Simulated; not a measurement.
# LuAs: the cell at several levels of theory, part 2 of 2

Plane waves. Earlier steps stand in the parts before.

## Step 3: Relaxing with r2SCAN

The cell of step 2 is the starting point.

File input.yaml:

```yaml
crystal:
  lattice:
    - [0.0, 2.8507692711, 2.8507692711]
    - [2.8507692711, 0.0, 2.8507692711]
    - [2.8507692711, 2.8507692711, 0.0]
  atoms:
    - { symbol: Lu, position: [0.0, 0.0, 0.0] }
    - { symbol: As, position: [0.5, 0.5, 0.5] }
kpoints:
  mp_grid: { grid: [8, 8, 8] }
hamiltonian:
  xc: r2scan
scf:
  occupations: { method: fermi_dirac, width: 0.02 }
relax:
  f_tol: 0.005
  cell: {}
```

The run is started by

```
$ dft run input.yaml --threads 2 --pin off --max-ram 2211MiB --backend cpu --events-out ev --progress --plain --runs-dir out
```

Log:

```text
Warning: RAYON_NUM_THREADS=2 ignored (pool sized by the plan → 2); use --threads N
Engine: dft, aarch64-unknown-linux-gnu
Pseudopotentials: kind: paw
Pseudopotential: Lu, paw, valence charge 25, recommended cutoff 500 eV (meta_gga), Lu.paw
Pseudopotential: As, paw, valence charge 15, recommended cutoff 500 eV (meta_gga), As.paw
Functional definition: r2SCAN
  parameter k0 = 0.174
  parameter k1 = 0.065
  parameter a1 = 4.9479
  exchange = r2scan_x(k0 = k0, k1 = k1, a1 = a1)
  correlation = r2scan_c
Crystal: 2 atoms, lattice volume = 46.336 Å³
Basis set: ecut = 500 eV, 1243 PW (Γ), exchange–correlation on 120×120×120 points (64 copies of the dense FFT grid, shifted against one another)
Bands: 24, of which v1, the nominal top of the filled ones, is band 20 counted from 1 (19 counted from 0)
Symmetry: 48 space group operations
Space group: Fm-3m (ITA 225), of the structure as read, at distance tolerance 3.6e-5 Å
k-points: 29 of 512
Non-local potential: Lu, projectors of the file, l = 0: 3, l = 1: 2, l = 2: 2, l = 3: 3
Non-local potential: As, projectors of the file, l = 0: 2, l = 1: 2, l = 2: 3, l = 3: 1
PAW form: soft (Blöchl's): semilocal exchange-correlation on the pseudo side does not see the compensation charge
PAW frozen core: Lu, regenerated for the run's functional (the file was generated under x = pbe(κ = 0.804, μ = 0.2195149727645171), c = pbe(β = 0.06672455060314922))
PAW frozen core: As, regenerated for the run's functional (the file was generated under x = pbe(κ = 0.804, μ = 0.2195149727645171), c = pbe(β = 0.06672455060314922))
PAW one-centre angular grid: Lu, 974 points (default); XC on 160 Gauss nodes
PAW one-centre angular grid: As, 590 points (default); XC on 160 Gauss nodes
Initial density: superposition of atomic densities (neutral atoms: chi_scale 0, normalization atom), corrected by the library's trained network
Initial wavefunctions: pseudopotential atomic-orbital guess
Functional: x = r2scan, c = r2scan; τ floored in thin density (d = 2e-4 eV/Å³)
SCF iter   1: F=—  HF=-19611.688343 eV  |F-HF|=—  |Δ(HF+E_count)|=         —  Δρ=9.13e-3  dr2=4.15e-2  dr2_τ=1.69e-2  ethr=1.77e-3  ⟨swp⟩=5.1  Hψ=3396  notcnv=0
preconditioner: auto → none  [insulator: Δε(μ)=0.182 eV  Ē_g=13.863 eV  σ=0.020 eV  W_gap=0.98  n_scr=14 (ndim 8)  ℏωp=28.9 eV  f_vac=0.000  D(μ)=0.03/eV (n_scr^D=0)  ε∞_Penn≈5.3]
SCF iter   2: F=—  HF=-19611.697298 eV  |F-HF|=—  |Δ(HF+E_count)|=   8.95e-3  Δρ=6.70e-3  dr2=1.22e-2  dr2_τ=3.18e-3  ethr=1.04e-4  ⟨swp⟩=3.9  Hψ=2375  notcnv=0
SCF iter   3: F=—  HF=-19611.684013 eV  |F-HF|=—  |Δ(HF+E_count)|=   1.33e-2  Δρ=2.46e-3  dr2=1.27e-3  dr2_τ=2.10e-4  ethr=3.05e-5  ⟨swp⟩=3.9  Hψ=2077  notcnv=0  defer=1
SCF iter   4: F=—  HF=-19611.684240 eV  |F-HF|=—  |Δ(HF+E_count)|=   2.28e-4  Δρ=1.19e-3  dr2=2.43e-4  dr2_τ=2.59e-5  ethr=3.17e-6  ⟨swp⟩=2.1  Hψ=1353  notcnv=0  defer=1
SCF iter   5: F=—  HF=-19611.684347 eV  |F-HF|=—  |Δ(HF+E_count)|=   1.07e-4  Δρ=1.25e-4  dr2=3.47e-6  dr2_τ=1.51e-7  ethr=6.07e-7  ⟨swp⟩=2.0  Hψ=1067  notcnv=0  defer=1
SCF iter   6: F=—  HF=-19611.684349 eV  |F-HF|=—  |Δ(HF+E_count)|=   1.19e-6  Δρ=2.12e-5  dr2=7.64e-8  dr2_τ=1.78e-8  ethr=2.50e-10  ⟨swp⟩=5.5  Hψ=4545  notcnv=0
SCF iter   7: F=-19611.684349 eV  HF=-19611.684349 eV  |F-HF|=8.77e-10  |Δ(HF+E_count)|=   1.13e-7  Δρ=5.17e-6  dr2=5.64e-9  dr2_τ=5.52e-10  ethr=1.91e-10  ⟨swp⟩=3.6  Hψ=3267  notcnv=0
SCF 1 converged in 7 iterations: F = -19611.684349 eV  dr2 = 5.64e-9
relax step   1: F+E_penalty+E_count = -19611.68434877 eV  Δ(F+E_penalty+E_count) = +0.000e0 eV  max|allowed force component| = 1.920e-29 eV/Å  Δτ_max = 0.0000 Å  P = -1.022 GPa  Ω = 46.336 Å³  (7 SCF iters, dr2 threshold 1.00e-7 eV, accepted)
Crystal: 2 atoms, lattice volume = 45.097 Å³
Basis set: ecut = 500 eV, 1139 PW (Γ), exchange–correlation on 120×120×120 points (64 copies of the dense FFT grid, shifted against one another)
Initial density: handed on by an earlier stage of this run
Initial wavefunctions: those handed on with the density
iter 1 solved again at ethr=8.63e-6 eV; its pass at ethr=3.10e-3 eV (dr2=3.45e-3 eV) is discarded
SCF iter   1: F=—  HF=-19611.669141 eV  |F-HF|=—  |Δ(HF+E_count)|=         —  Δρ=2.01e-3  dr2=3.65e-3  dr2_τ=1.21e-2  ethr=8.63e-6  ⟨swp⟩=2.1  Hψ=4636  notcnv=0
preconditioner: auto → none  [insulator: Δε(μ)=0.628 eV  Ē_g=13.668 eV  σ=0.020 eV  W_gap=0.64  n_scr=14 (ndim 8)  ℏωp=29.3 eV  f_vac=0.000  D(μ)=0.78/eV (n_scr^D=0)  ε∞_Penn≈5.6]
SCF iter   2: F=—  HF=-19611.683977 eV  |F-HF|=—  |Δ(HF+E_count)|=   1.48e-2  Δρ=1.16e-3  dr2=8.50e-4  dr2_τ=6.65e-5  ethr=8.63e-6  ⟨swp⟩=3.2  Hψ=1523  notcnv=0
SCF iter   3: F=—  HF=-19611.683727 eV  |F-HF|=—  |Δ(HF+E_count)|=   2.50e-4  Δρ=4.68e-4  dr2=8.44e-5  dr2_τ=3.71e-6  ethr=2.12e-6  ⟨swp⟩=2.6  Hψ=1185  notcnv=0
SCF iter   4: F=—  HF=-19611.683745 eV  |F-HF|=—  |Δ(HF+E_count)|=   1.73e-5  Δρ=2.41e-4  dr2=1.28e-5  dr2_τ=1.75e-6  ethr=2.11e-7  ⟨swp⟩=2.0  Hψ=1226  notcnv=0
SCF iter   5: F=—  HF=-19611.683739 eV  |F-HF|=—  |Δ(HF+E_count)|=   5.50e-6  Δρ=5.03e-5  dr2=1.20e-6  dr2_τ=6.77e-8  ethr=3.20e-8  ⟨swp⟩=3.1  Hψ=1450  notcnv=0
SCF iter   6: F=-19611.683739 eV  HF=-19611.683739 eV  |F-HF|=2.58e-8  |Δ(HF+E_count)|=   3.94e-7  Δρ=1.35e-5  dr2=3.27e-8  dr2_τ=8.37e-9  ethr=5.00e-10  ⟨swp⟩=6.0  Hψ=3410  notcnv=0
SCF 2 converged in 6 iterations: F = -19611.683739 eV  dr2 = 3.27e-8
relax step   2: F+E_penalty+E_count = -19611.68373885 eV  Δ(F+E_penalty+E_count) = +6.099e-4 eV  max|allowed force component| = 1.906e-30 eV/Å  Δτ_max = 0.0000 Å  P = +1.282 GPa  Ω = 45.097 Å³  energy of the carried Pulay correction = +2.645e-4 eV  (6 SCF iters, dr2 threshold 2.00e-7 eV, rejected (line search))
Crystal: 2 atoms, lattice volume = 45.778 Å³
Basis set: ecut = 500 eV, 1211 PW (Γ), exchange–correlation on 120×120×120 points (64 copies of the dense FFT grid, shifted against one another)
iter 1 solved again at ethr=2.62e-6 eV; its pass at ethr=3.10e-3 eV (dr2=1.05e-3 eV) is discarded
SCF iter   1: F=—  HF=-19611.682123 eV  |F-HF|=—  |Δ(HF+E_count)|=         —  Δρ=1.07e-3  dr2=1.02e-3  dr2_τ=3.77e-3  ethr=2.62e-6  ⟨swp⟩=2.7  Hψ=4501  notcnv=0
preconditioner: auto → none  [insulator: Δε(μ)=0.130 eV  Ē_g=13.630 eV  σ=0.020 eV  W_gap=0.92  n_scr=14 (ndim 8)  ℏωp=29.0 eV  f_vac=0.000  D(μ)=0.12/eV (n_scr^D=0)  ε∞_Penn≈5.5]
SCF iter   2: F=—  HF=-19611.686321 eV  |F-HF|=—  |Δ(HF+E_count)|=   4.20e-3  Δρ=5.26e-4  dr2=1.58e-4  dr2_τ=1.45e-5  ethr=2.55e-6  ⟨swp⟩=2.9  Hψ=1471  notcnv=0
SCF iter   3: F=—  HF=-19611.686277 eV  |F-HF|=—  |Δ(HF+E_count)|=   4.43e-5  Δρ=2.20e-4  dr2=1.78e-5  dr2_τ=9.58e-7  ethr=3.95e-7  ⟨swp⟩=2.8  Hψ=1368  notcnv=0
SCF iter   4: F=—  HF=-19611.686275 eV  |F-HF|=—  |Δ(HF+E_count)|=   1.80e-6  Δρ=1.35e-4  dr2=4.51e-6  dr2_τ=6.00e-7  ethr=4.44e-8  ⟨swp⟩=2.0  Hψ=1238  notcnv=0
SCF iter   5: F=—  HF=-19611.686277 eV  |F-HF|=—  |Δ(HF+E_count)|=   2.10e-6  Δρ=1.69e-5  dr2=7.59e-8  dr2_τ=7.70e-9  ethr=1.13e-8  ⟨swp⟩=2.1  Hψ=1294  notcnv=0
SCF iter   6: F=—  HF=-19611.686276 eV  |F-HF|=—  |Δ(HF+E_count)|=   1.12e-6  Δρ=7.56e-6  dr2=1.18e-8  dr2_τ=8.26e-10  ethr=1.90e-10  ⟨swp⟩=3.3  Hψ=1669  notcnv=0
SCF iter   7: F=—  HF=-19611.686276 eV  |F-HF|=—  |Δ(HF+E_count)|=   6.59e-9  Δρ=8.02e-7  dr2=2.59e-10  dr2_τ=6.36e-11  ethr=2.94e-11  ⟨swp⟩=2.0  Hψ=1056  notcnv=0
SCF iter   8: F=—  HF=-19611.686276 eV  |F-HF|=—  |Δ(HF+E_count)|=  2.40e-10  Δρ=2.75e-7  dr2=2.76e-11  dr2_τ=6.50e-13  ethr=1.00e-12  ⟨swp⟩=2.0  Hψ=1249  notcnv=0
SCF iter   9: F=-19611.686276 eV  HF=-19611.686276 eV  |F-HF|=0.00e0  |Δ(HF+E_count)|=  1.46e-11  Δρ=6.80e-8  dr2=2.64e-12  dr2_τ=2.74e-13  ethr=1.00e-12  ⟨swp⟩=7.0  Hψ=4014  notcnv=0
SCF 3 converged in 9 iterations: F = -19611.686276 eV  dr2 = 2.64e-12
relax step   3: F+E_penalty+E_count = -19611.68627629 eV  Δ(F+E_penalty+E_count) = -1.928e-3 eV  max|allowed force component| = 1.381e-30 eV/Å  Δτ_max = 0.0000 Å  P = -0.009 GPa  Ω = 45.778 Å³  energy of the carried Pulay correction = +1.183e-4 eV  (9 SCF iters, accepted)
Initial wavefunctions: pseudopotential atomic-orbital guess (no wavefunctions were taken with the density)
iter 1 solved again at ethr=1.17e-8 eV; its pass at ethr=3.10e-3 eV (dr2=4.70e-6 eV) is discarded
SCF iter   1: F=—  HF=-19611.686171 eV  |F-HF|=—  |Δ(HF+E_count)|=         —  Δρ=2.10e-5  dr2=2.05e-8  dr2_τ=1.60e-7  ethr=1.17e-8  ⟨swp⟩=5.0  Hψ=6407  notcnv=0
preconditioner: auto → none  [insulator: Δε(μ)=0.102 eV  Ē_g=13.636 eV  σ=0.020 eV  W_gap=0.85  n_scr=14 (ndim 8)  ℏωp=29.0 eV  f_vac=0.000  D(μ)=0.22/eV (n_scr^D=0)  ε∞_Penn≈5.5]
SCF iter   2: F=—  HF=-19611.686168 eV  |F-HF|=—  |Δ(HF+E_count)|=   2.38e-6  Δρ=9.79e-6  dr2=4.66e-9  dr2_τ=4.14e-9  ethr=5.12e-11  ⟨swp⟩=3.2  Hψ=1697  notcnv=0
SCF iter   3: F=—  HF=-19611.686168 eV  |F-HF|=—  |Δ(HF+E_count)|=   6.14e-9  Δρ=4.48e-6  dr2=1.79e-9  dr2_τ=7.47e-10  ethr=1.16e-11  ⟨swp⟩=3.4  Hψ=1505  notcnv=0
SCF iter   4: F=—  HF=-19611.686168 eV  |F-HF|=—  |Δ(HF+E_count)|=  7.06e-10  Δρ=6.86e-7  dr2=1.41e-10  dr2_τ=3.38e-11  ethr=4.47e-12  ⟨swp⟩=3.0  Hψ=1621  notcnv=0
SCF iter   5: F=-19611.686168 eV  HF=-19611.686168 eV  |F-HF|=3.64e-12  |Δ(HF+E_count)|=  3.64e-11  Δρ=1.26e-7  dr2=5.10e-12  dr2_τ=8.35e-13  ethr=1.00e-12  ⟨swp⟩=6.6  Hψ=4864  notcnv=0
SCF 4 converged in 5 iterations: F = -19611.686168 eV  dr2 = 5.10e-12
relax step   4: F+E_penalty+E_count = -19611.68616844 eV  Δ(F+E_penalty+E_count) = +1.078e-4 eV  max|allowed force component| = 1.643e-30 eV/Å  Δτ_max = 0.0000 Å  P = -0.011 GPa  Ω = 45.778 Å³  stress off target by 1.06e-2 GPa  SCF on the basis re-selected at this cell (its energy is not comparable with the rows above)  (5 SCF iters)
basis re-selected at this cell: Δ(F+E_penalty+E_count) = +1.078e-4 eV, ΔP = -0.001 GPa vs the last step (what re-selecting the basis moved, of the pressure what is left beyond the Pulay correction that the steps carried, after the strain that the cell walked since its last selection, with what the two solves' SCF thresholds leave and, on support functions, any second-order correction that the steps lacked; it is no measure of the basis error at this ecutwfc). This SCF's stress stands 1.06e-2 GPa from its target on what of the cell is left free (relax.cell.stress_tol is 5.00e-2 GPa) and its largest allowed force component is 1.64e-30 eV/Å (relax.f_tol is 5.00e-3 eV/Å): within both
SCF converged after 5 iterations
Free energy (F): -19611.686168 eV
Harris-Foulkes:  -19611.686168 eV  (|F-HF|=3.64e-12)
Internal energy: -19611.685822 eV  (E = F + TS)
E sigma→0 (E₀):  -19611.685995 eV
Entropy (-TS):   -0.000346 eV (-0.173 meV/atom)
Fermi energy:    13.302213 eV
--- Per-component energies (eV) ---
  E_band       = -203.581553
  E_kinetic    = 524.351945
  E_local      = -8218.677509  (includes V_loc(G=0)·N_el)
  E_nonlocal   = -100.931527
  E_hartree    = 3683.297013
  E_xc         = -290.764813
  E_vxc        = -378.844489  (∫ρ·V_xc dr)
  E_paw        = -9230.782263  (= ΣΔE_a)
  E_vpaw       = 583.803866  (= ΣTr[D̂ρ^β])
  E_aug_tail   = 0.000006  (compensation charges beyond the density's cutoff)
  E_vtau       = 20.122198  (kinetic-family band-sum trace: ∫τ·v_τ [+ j·A + Jᵃ·Aᵃ] dr)
  E_ewald      = -5977.398791
  E_core_change = -0.779885  (= ΣΔE_core)
  E_smearing   = -0.000346  (= −TS)
  E_closure    = 0.000000  (closes the sum)
  Σ components = -19611.686168   (vs F -19611.686168, Δ=0.00e0)
--- Forces (eV/Å), atoms counted from 1 ---
  atom   1  Lu    -0.00000000     0.00000000    -0.00000000
  atom   2  As     0.00000000    -0.00000000     0.00000000
  max |Σ_I F_I| component: 1.18e-30 eV/Å
--- Stress (GPa, compression-positive) ---
       -0.010578      -0.000000      -0.000000
       -0.000000      -0.010578      -0.000000
       -0.000000      -0.000000      -0.010578
  P = ⅓ Tr σ = -0.0106 GPa (-0.106 kbar)
--- Relaxed structure (3 steps of the walk, 2 accepted, 1 SCFs on fresh bases) ---
  F+E_penalty+E_count = -19611.68616844 eV   max|allowed force component| = 1.643e-30 eV/Å   (the final SCF, on the basis selected at the relaxed cell)
  cell:  # Å, volume = 45.7780 Å³
    - [8.152595252632943e-34, 2.8392850281733457, 2.8392850281733457]
    - [2.8392850281733457, 0.0, 2.8392850281733457]
    - [2.8392850281733457, 2.8392850281733457, 1.019074406579118e-33]
  atoms:
    - { symbol: Lu, position: [1.4480913024930635e-47, -1.4320902936257368e-47, -2.28014376359405e-47] }
    - { symbol: As, position: [0.5, 0.5, 0.5] }
```

Wall time 19 s (2 threads of Arm Neoverse N1, shared host); peak memory 0.47 GiB.

The path of the relaxation:

```csv
step,energy change (meV/atom),largest force (eV/Å),pressure (GPa),volume (Å³/atom)
1,0.0,0.0000,-1.02,23.168
2*,0.3,0.0000,1.28,22.549
3,-1.0,0.0000,-0.01,22.889
4,-0.9,0.0000,-0.01,22.889
```

A star marks a trial step that the optimiser took back.

Step 4 solves the same cell on a plane-wave basis chosen anew, so the energy can jump there without a move.

The table lists every geometry solved, with passes on a fresh basis, whose energies don't compare exactly with the rows above.

|  | before | after | change |
| --- | --- | --- | --- |
| a (Å) | 5.702 | 5.679 | -0.40 % |
| volume (Å³/atom) | 23.168 | 22.889 | -1.20 % |
| shortest distance (Å) | 2.851 | 2.839 | -0.40 % |
| space group | Fm-3m | Fm-3m | same |

## Step 4: All levels compared

What follows sums up all 2 parts.

```
 level  a (Å)  volume (Å³/atom)  space group  SCF geometries
   PBE  5.702            23.168        Fm-3m               8
r2SCAN  5.679            22.889        Fm-3m               4
```

In words: The first relaxation changed the volume by -28.4 % from the start. The volume runs from r2SCAN (least) to PBE (most), a spread of 1.2 %, or 0.4 % in length if all axes shared it alike. The meshes differ: PBE 6×6×6, r2SCAN 8×8×8.
